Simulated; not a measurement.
# Ti2C: the cost of one run

Program: an electronic-structure code. Level of theory: DFT PBE+D3(BJ), scalar-relativistic, plane waves, PAW. These are calculated values, not measurements.

## (1) The starting structure

It takes space group P-3m1 (No. 164, trigonal). The conventional cell has a = 3.124 Å, b = 3.124 Å, c = 30.000 Å, α = 90.00°, β = 90.00°, γ = 120.00°. Ti (site symmetry 3m) is surrounded by 3 C at 2.20 Å. Around C (site symmetry -3m) lie 6 Ti at 2.20 Å.

As a file:

```cif
data_structure
_symmetry_space_group_name_H-M 'P-3m1'
_symmetry_Int_Tables_number 164
_cell_length_a 3.1240
_cell_length_b 3.1240
_cell_length_c 30.0000
_cell_angle_alpha 90.000
_cell_angle_beta 90.000
_cell_angle_gamma 120.000
_cell_volume 253.56
loop_
_atom_site_label
_atom_site_type_symbol
_atom_site_symmetry_multiplicity
_atom_site_Wyckoff_symbol
_atom_site_fract_x
_atom_site_fract_y
_atom_site_fract_z
_atom_site_occupancy
Ti1 Ti 2 d 0.33333 0.66667 0.54199 1
C1 C 1 b 0.00000 0.00000 0.50000 1
```

## (2) Quick check of gap and forces

Along c the cell is not periodic, so the sheet has no images above or below.

input.yaml

```yaml
crystal:
  lattice:
    - [3.124, 0.0, 0.0]
    - [-1.562, 2.7054633614, 0.0]
    - [0.0, 0.0, 30.0]
  atoms:
    - { symbol: Ti, position: [0.3333333333, 0.6666666667, 0.5419904045] }
    - { symbol: Ti, position: [0.6666666667, 0.3333333333, 0.4580095955] }
    - { symbol: C, position: [0.0, 0.0, 0.5] }
  periodic: [true, true, false]
basis:
  ecutwfc: 420
kpoints:
  mp_grid: { grid: [6, 6, 1] }
hamiltonian:
  xc: pbe
  dispersion: d3bj
scf:
  occupations: { method: gaussian, width: 0.1 }
output:
  forces: true
  stress: true
  eigenvalues: true
```

Run with:

```console
> dft run input.yaml --threads 1 --pin off --max-ram 2560MiB --backend cpu --events-out ev --progress --plain --runs-dir out
```

Q: Estimate wall time and peak memory on 1 thread of Intel Xeon Platinum 8259CL at 2.50GHz (Skylake/Cascade Lake), shared host.

About 3 s, with a peak of 0.5 GiB.
